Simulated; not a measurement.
# LiSiP (Cmmm) in the unnamed code: convergence with scf exx energy threshold

Aim: find how far scf exx energy threshold must go before the results for LiSiP settle, at HSE06. This setting moves, with any that are tied to it; all else stays.

All numbers are computed with the unnamed code; they aren't measurements. Logs are shortened: lines on timing, memory, paths and dates and some standing lists are left out, and cuts for length are marked.

## Step 1: The structure

The structure is orthorhombic, space group Cmmm (No. 65). Conventional cell: a = 4.058 Å, b = 4.320 Å, c = 5.445 Å, α = 90.00°, β = 90.00°, γ = 90.00°. Li (site symmetry mmm) has 2 Si at 2.72 Å and 4 Li at 2.96 Å as nearest neighbours. Si (site symmetry mmm) is surrounded by 4 P at 2.03 to 2.16 Å. Around P (site symmetry mmm) lie 4 Si at 2.03 to 2.16 Å.

The cell was built by a generator and needn't be a form met in nature.

## Step 2: With scf exx energy threshold 0.01

The input, input.yaml:

```yaml
crystal:
  lattice:
    - [2.02883226, -2.15990198, 0.0]
    - [2.02883226, 2.15990198, 0.0]
    - [0.0, 0.0, 5.44504535]
  atoms:
    - { symbol: Li, position: [0.5, 0.5, 0.5] }
    - { symbol: Si, position: [0.5, 0.5, 0.0] }
    - { symbol: P, position: [0.0, 0.0, 0.0] }
hamiltonian:
  xc: hse06
  pseudopotentials: { kind: paw }
kpoints:
  mp_grid: { grid: [5, 5, 3] }
scf:
  occupations: { method: methfessel_paxton, width: 0.05 }
  exx: { energy_threshold: 0.01 }
output:
  forces: true
  stress: true
  eigenvalues: true
```

Potentials or basis: unnamed-code PAW.

Launch:

```bash
$ dft run input.yaml --threads 2 --pin off --max-ram 5632MiB --backend cpu --events-out ev --progress --plain --runs-dir out
```

Run time: 10 s. Hardware: 2 threads of Arm Neoverse V2, shared host; peak memory 0.77 GiB.

What came out:

| Property | Result |
| --- | --- |
| Free energy | -1594.6659 eV |
| Pressure | 32.7 GPa |
| Band gap on the k mesh | none (metal or under the smearing width) |

## Step 3: With scf exx energy threshold 0.001

input.yaml, as its differences from that of step 2:

```diff
@@ -16,3 +16,3 @@
   occupations: { method: methfessel_paxton, width: 0.05 }
-  exx: { energy_threshold: 0.01 }
+  exx: { energy_threshold: 0.001 }
 output:
```

Potentials or basis: unnamed-code PAW.

Launch:

```bash
$ dft run input.yaml --threads 2 --pin off --max-ram 5632MiB --backend cpu --events-out ev --progress --plain --runs-dir out
```

It took 10 s on 2 threads of Arm Neoverse V2, shared host; peak memory 0.77 GiB.

Results:

- Free energy: -1594.6659 eV
- Pressure: 32.7 GPa
- Band gap on the k mesh: none (metal or under the smearing width)

## Step 4: With scf exx energy threshold 0.0001

input.yaml, as its differences from that of step 3:

```diff
@@ -16,3 +16,3 @@
   occupations: { method: methfessel_paxton, width: 0.05 }
-  exx: { energy_threshold: 0.001 }
+  exx: { energy_threshold: 0.0001 }
 output:
```

Launch:

```bash
$ dft run input.yaml --threads 2 --pin off --max-ram 5632MiB --backend cpu --events-out ev --progress --plain --runs-dir out
```

Wall time 10 s (2 threads of Arm Neoverse V2, shared host); peak memory 0.77 GiB.

What came out:

| Item | Value |
| --- | --- |
| Free energy | -1594.6659 eV |
| Pressure | 32.7 GPa |
| Band gap on the k mesh | none (metal or under the smearing width) |

## Step 5: With scf exx energy threshold 1e-05

input.yaml, as its differences from that of step 4:

```diff
@@ -16,3 +16,3 @@
   occupations: { method: methfessel_paxton, width: 0.05 }
-  exx: { energy_threshold: 0.0001 }
+  exx: { energy_threshold: 1.0e-05 }
 output:
```

Launch:

```bash
$ dft run input.yaml --threads 2 --pin off --max-ram 5632MiB --backend cpu --events-out ev --progress --plain --runs-dir out
```

Wall time 10 s (2 threads of Arm Neoverse V2, shared host); peak memory 0.77 GiB.

It converged, with:

```
Free energy            : -1594.6659 eV
Pressure               : 32.7 GPa
Band gap on the k mesh : none (metal or under the smearing width)
```

## Step 6: With scf exx energy threshold 1e-06

input.yaml, as its differences from that of step 5:

```diff
@@ -16,3 +16,3 @@
   occupations: { method: methfessel_paxton, width: 0.05 }
-  exx: { energy_threshold: 1.0e-05 }
+  exx: { energy_threshold: 1.0e-06 }
 output:
```

Potentials or basis: unnamed-code PAW.

Launch:

```bash
$ dft run input.yaml --threads 2 --pin off --max-ram 5632MiB --backend cpu --events-out ev --progress --plain --runs-dir out
```

Wall time 10 s (2 threads of Arm Neoverse V2, shared host); peak memory 0.77 GiB.

Results (log left out):

```yaml
Free_energy: -1594.6659 eV
Pressure: 32.7 GPa
Band_gap_on_the_k_mesh: none (metal or under the smearing width)
```

## Step 7: With scf exx energy threshold 1e-07

input.yaml, as its differences from that of step 6:

```diff
@@ -16,3 +16,3 @@
   occupations: { method: methfessel_paxton, width: 0.05 }
-  exx: { energy_threshold: 1.0e-06 }
+  exx: { energy_threshold: 1.0e-07 }
 output:
```

Potentials or basis: unnamed-code PAW.

Launch:

```bash
$ dft run input.yaml --threads 2 --pin off --max-ram 5632MiB --backend cpu --events-out ev --progress --plain --runs-dir out
```

Standard output:

```text
Warning: output.stress: scf.convergence.dr2_threshold = 1e-7 eV (the SCF's general default) is looser than the 3e-10 eV advised for a printed stress (1e-10 eV for each atom of the cell: 3). What an SCF threshold leaves in a stress goes as its square root, and in the free energy as the threshold itself, and one threshold admits the most on a small cell: of the crystals measured, under no hybrid functional and no lock of the moments, on runs that ended without the residual-converged pass, on stresses that held no estimate of that error, the worst erred by over 100 MPa in a component at 1e-7 eV an atom and by under 5 at 1e-10. Set scf.convergence.dr2_threshold to 3e-10 eV or tighter. The threshold is an SCF's pass mark: one that does not reach it within its budget of iterations ends unconverged, or closes short of it on a stop that the run arms, and scf.convergence.dr2_threshold's page says what that costs each kind of run
Warning: output.stress: scf.exx.energy_threshold = 1e-7 eV is looser than the 3e-8 eV advised for a stress under a hybrid functional (1e-8 eV for each atom of the cell: 3). Every SCF of the exchange loop can meet its threshold on dr2 while the loop round them stops early: no threshold on dr2 bounds what that leaves in the stress. Set scf.exx.energy_threshold to 3e-8 eV or tighter. The threshold is the loop's pass mark: a loop that does not reach it within its budget of cycles ends unconverged, and scf.exx.energy_threshold's page has the law
Warning: RAYON_NUM_THREADS=2 ignored (pool sized by the plan → 2); use --threads N
Engine: dft, aarch64-unknown-linux-gnu
Pseudopotentials: kind: paw
Pseudopotential: Li, paw, valence charge 3, recommended cutoff 420 eV (normal), Li.paw
Pseudopotential: Si, paw, valence charge 4, recommended cutoff 420 eV (normal), Si.paw
Pseudopotential: P, paw, valence charge 5, recommended cutoff 420 eV (normal), P.paw
Functional definition: HSE06
  parameter a = 0.25
  parameter omega = 0.11/bohr
  exchange = pbe_x - a*pbe_x_sr(omega) + a*exact_x_sr(omega)
  correlation = pbe_c
Crystal: 3 atoms, lattice volume = 47.721 Å³
Basis set: ecut = 420 eV, 935 PW (Γ), exchange–correlation on 40×40×80 points (8 copies of the dense FFT grid, shifted against one another)
Bands: 10, of which v1, the nominal top of the filled ones, is band 6 counted from 1 (5 counted from 0)
Symmetry: 8 space group operations
Space group: Cmmm (ITA 65), of the structure as read, at distance tolerance 3.6e-5 Å
k-points: 18 of 75
Non-local potential: Li, projectors of the file, l = 0: 3, l = 1: 2, l = 2: 1
Non-local potential: Si, projectors of the file, l = 0: 2, l = 1: 2, l = 2: 2
Non-local potential: P, projectors of the file, l = 0: 2, l = 1: 2, l = 2: 2
PAW form: soft (Blöchl's): semilocal exchange-correlation on the pseudo side does not see the compensation charge
PAW frozen core: Si, regenerated for the run's functional, and the local potential with it (the file was generated under x = pbe(κ = 0.804, μ = 0.2195149727645171), c = pbe(β = 0.06672455060314922))
PAW frozen core: P, regenerated for the run's functional, and the local potential with it (the file was generated under x = pbe(κ = 0.804, μ = 0.2195149727645171), c = pbe(β = 0.06672455060314922))
PAW one-centre angular grid: Li, 110 points (default); XC on 96 Gauss nodes
PAW one-centre angular grid: Si, 110 points (default); XC on 64 Gauss nodes
PAW one-centre angular grid: P, 110 points (default); XC on 64 Gauss nodes
Initial density: superposition of atomic densities (neutral atoms: chi_scale 0, normalization atom), corrected by the library's trained network
Initial wavefunctions: pseudopotential atomic-orbital guess
Functional: x = pbe(κ = 0.804, μ = 0.2195149727645171), c = pbe(β = 0.06672455060314922), warm-up for x = pbe(κ = 0.804, μ = 0.2195149727645171) + 0.25 (exact − pbe) at short range (hse, ω = 0.20786987370883472 Å⁻¹), c = pbe(β = 0.06672455060314922); HSE06 as pw.x's `hse` composes it (authors' and Libxc's form: `xc: wpbeh`)
SCF iter   1: F=—  HF=-1593.751238 eV  |F-HF|=—  |Δ(HF+E_count)|=         —  Δρ=4.24e-3  dr2=1.16e-2  ethr=1.77e-3  ⟨swp⟩=10.4  Hψ=989  notcnv=0
[... 43 lines left out ...]
SCF iter   3: F=—  HF=-1594.665845 eV  |F-HF|=—  |Δ(HF+E_count)|=   4.65e-5  S|Δr|=    0.00e0  Δρ=2.23e-5  dr2=3.70e-6  ethr=9.77e-8  ⟨swp⟩=3.9  Hψ=392  notcnv=0
SCF iter   4: F=—  HF=-1594.665871 eV  |F-HF|=—  |Δ(HF+E_count)|=   2.66e-5  S|Δr|=    0.00e0  Δρ=3.00e-5  dr2=1.97e-6  ethr=3.71e-9  ⟨swp⟩=4.2  Hψ=546  notcnv=0
SCF iter   5: F=—  HF=-1594.665873 eV  |F-HF|=—  |Δ(HF+E_count)|=   1.20e-6  S|Δr|=    0.00e0  Δρ=5.49e-5  dr2=5.15e-6  ethr=3.71e-9  ⟨swp⟩=3.0  Hψ=340  notcnv=0  recentre
SCF iter   6: F=—  HF=-1594.665871 eV  |F-HF|=—  |Δ(HF+E_count)|=   1.97e-6  S|Δr|=    0.00e0  Δρ=5.38e-6  dr2=9.75e-8  ethr=3.71e-9  ⟨swp⟩=3.9  Hψ=392  notcnv=0
SCF iter   7: F=—  HF=-1594.665871 eV  |F-HF|=—  |Δ(HF+E_count)|=   1.69e-8  S|Δr|=    0.00e0  Δρ=7.25e-7  dr2=5.04e-8  ethr=3.93e-10  ⟨swp⟩=3.1  Hψ=388  notcnv=0
SCF iter   8: F=—  HF=-1594.665871 eV  |F-HF|=—  |Δ(HF+E_count)|=   2.41e-7  S|Δr|=    0.00e0  Δρ=2.09e-6  dr2=3.55e-9  ethr=7.95e-12  ⟨swp⟩=4.6  Hψ=633  notcnv=0  defer=3
SCF iter   9: F=-1594.665871 eV  HF=-1594.665871 eV  |F-HF|=1.28e-10  |Δ(HF+E_count)|=   1.10e-9  S|Δr|=    0.00e0  Δρ=3.95e-7  dr2=1.17e-9  ethr=7.95e-12  ⟨swp⟩=3.0  Hψ=384  notcnv=0
SCF 4 converged in 9 iterations: F = -1594.665871 eV  dr2 = 1.17e-9
  Residual-converged pass: ⟨swp⟩=3.0  Hψ=347  notcnv=0  max |occ|·‖R‖ = 7.1e-7 eV (tolerance 7.7e-7 eV)  dr2=1.17e-9  dr2_onsite=3.54e-12  max |Δocc| = 9.1e-14
hybrid outer 3: dexx = +1.617e-5 eV, tail = 5.30e-9 eV, Δε = 2.54e-2 eV (about 1.81e-4 eV left of the loop's levels)
hybrid SCF converged: 3 outer / 21 inner (+8 warm-up), last move |dexx| = 1.62e-5 eV, tail = 5.30e-9 eV
Stability not checked: this state was not tested for a lower state beside it, because the functional holds exact exchange (a hybrid, or Hartree-Fock), whose exchange loop this test does not read (fock_operator; see scf.lower_state_search)
Free energy (F): -1594.665871 eV
Frozen-core exchange: fock
Harris-Foulkes:  -1594.665871 eV  (|F-HF|=1.28e-10)
Internal energy: -1594.665431 eV  (E = F + TS)
E sigma→0 (E₀):  -1594.665761 eV
Entropy (-TS):   -0.000439 eV (-0.146 meV/atom)
Fermi energy:    7.030252 eV
--- Per-component energies (eV) ---
  E_band       = -88.879840
  E_kinetic    = 148.272817
  E_local      = -298.045636  (includes V_loc(G=0)·N_el)
  E_nonlocal   = 28.817047
  E_hartree    = 100.379819
  E_xc         = -108.727908
  E_vxc        = -104.861549  (∫ρ·V_xc dr)
  E_exx        = -25.815743  (= α·E_x^exact, valence–valence)
  E_paw        = -1103.277028  (= ΣΔE_a)
  E_vpaw       = -12.190954  (= ΣTr[D̂ρ^β])
  E_aug_tail   = 0.000024  (compensation charges beyond the density's cutoff)
  E_ewald      = -336.134054
  E_core_change = -0.134768  (= ΣΔE_core)
  E_smearing   = -0.000439  (= −TS)
  E_closure    = -0.000000  (closes the sum)
  Σ components = -1594.665871   (vs F -1594.665871, Δ=0.00e0)
--- Forces (eV/Å), atoms counted from 1 ---
  atom   1  Li     0.00000000     0.00000000     0.00000000
  atom   2  Si    -0.00000000     0.00000000     0.00000000
  atom   3  P     -0.00000000     0.00000000     0.00000000
  max |Σ_I F_I| component: 4.93e-31 eV/Å
--- Stress (GPa, compression-positive) ---
       59.209657       0.000000       0.000000
        0.000000      47.773261       0.000000
        0.000000       0.000000      -8.761473
  P = ⅓ Tr σ = 32.7405 GPa (327.405 kbar)
--- Band table (eV; the first three rows and the last of 18) ---
  k-point 0: bands = ["-44.1872", "-11.0152", "-0.4212", "3.2410", "4.6247", "4.9507", "8.9352", "10.4717", "13.4824", "16.4954"]
  k-point 1: bands = ["-44.1873", "-11.0067", "-0.7871", "3.2497", "4.6356", "6.6935", "8.9526", "9.9636", "11.3749", "14.8467"]
  k-point 2: bands = ["-44.1844", "-10.3237", "-0.0038", "0.2810", "4.5271", "5.5706", "10.3198", "10.5255", "13.6103", "14.1625"]
  k-point 17: bands = ["-44.1733", "-5.9974", "-1.9824", "-1.1317", "1.8288", "4.2546", "8.3873", "9.6025", "10.1964", "12.7289"]
```

It took 10 s on 2 threads of Arm Neoverse V2, shared host; peak memory 0.77 GiB.

Results:

* Free energy: -1594.6659 eV
* Pressure: 32.7 GPa
* Band gap on the k mesh: none (metal or under the smearing width)

## Step 8: The series at a glance

| scf exx energy threshold | energy less the tightest run, at zero smearing (meV/atom) | SCF cycles | CPU time (s) | peak memory (GiB) |
| --- | --- | --- | --- | --- |
| 0.01 | 0.00 | 29 | 20 | 0.77 |
| 0.001 | 0.00 | 29 | 20 | 0.77 |
| 0.0001 | 0.00 | 29 | 20 | 0.77 |
| 1e-05 | 0.00 | 27 | 19 | 0.77 |
| 1e-06 | 0.00 | 28 | 19 | 0.77 |
| 1e-07 | 0.00 | 29 | 19 | 0.77 |

Against the tightest run, the energy stays within 1 meV/atom from 0.01 on. The tightest run that finished is the yardstick and may itself not be fully converged.

Caveats: all runs use coarse meshes; the pressure on the cell as given is tens of GPa; the PAW data sets come from PBE, with cores solved anew for the run's functional, which leaves a small shift of forces and pressure; the thresholds are loose for stress.
